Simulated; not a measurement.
# The series with 81 electrons, Tl to Bk¹⁶⁺

One table from this session's results is given with a row withheld; the runs are named, their logs left out.

Program: a radial shooting solver on a logarithmic mesh, Libxc functionals. Level of theory: scalar-relativistic Kohn-Sham, SCAN, spin-polarised, spherical densities, finite nucleus; open shells are filled with parallel spins first. These are calculated values, not measurements, unless marked.

## The atom as given

```
electrons     : 81
ions          : Tl, Bi²⁺, At⁴⁺, Fr⁶⁺, Ac⁸⁺, Pa¹⁰⁺, Np¹²⁺, Am¹⁴⁺, Bk¹⁶⁺
configuration : [Hg] 6p1
```

The outer shells:

[Hg] 6p1
```
[Hg] core
6p [↑ ][  ][  ]
```

The first run:

Settings of this run:

```text
Z 81
configuration [Hg] 6p1
relativity scalar-relativistic
functional scan,scan
spin polarised
nucleus finite rms 5.4759 fm
c 137.035999084
```

Command:

```sh
python run_ks.py task.json out
```

This one command runs every case of the session in turn.

Steps of the session up to this table: Tl; Bi²⁺; At⁴⁺; Fr⁶⁺; Ac⁸⁺; Pa¹⁰⁺; Np¹²⁺; Am¹⁴⁺; Bk¹⁶⁺.

One table of the session follows, with a row left open; its other results are not shown here.

| ion | E (hartree) | ε(5d down) (eV) | ε(6s up) (eV) | ε(6s down) (eV) | ε(6p up) (eV) |
| --- | --- | --- | --- | --- | --- |
| Tl | -20243.7924 | -15.735 | -10.236 | -9.681 | -2.767 |
| Bi²⁺ | ? | ? | ? | ? | ? |
| At⁴⁺ | -22859.9860 | -82.087 | -58.523 | -57.702 | -42.684 |
| Fr⁶⁺ | -24244.1478 | -125.32 | -90.605 | -89.590 | -70.325 |
| Ac⁸⁺ | -25681.1519 | -174.23 | -127.24 | -126.03 | -102.23 |
| Pa¹⁰⁺ | -27171.6485 | -228.50 | -168.25 | -166.83 | -138.14 |
| Np¹²⁺ | -28717.1142 | -287.93 | -213.53 | -211.92 | -177.93 |
| Am¹⁴⁺ | -30318.4419 | -352.39 | -263.05 | -261.23 | -221.48 |
| Bk¹⁶⁺ | -31979.4658 | -421.77 | -316.81 | -314.79 | -268.73 |

Estimate the missing values for Bi²⁺.

The run gave: E (hartree): -21526.7185; ε(5d down) (eV): -45.104; ε(6s up) (eV): -31.371; ε(6s down) (eV): -30.736; ε(6p up) (eV): -19.759. In the column «E (hartree)» it lies between At⁴⁺ (-22859.9860) and Tl (-20243.7924).

The configuration is held, so it need not be the ground state of every ion.

Cost: 9 timed runs behind this needed 0.25 to 2.9 s of wall time each (median 0.26 s), on one thread of Arm Neoverse V2. The hosts were shared with other jobs, which can slow a run.
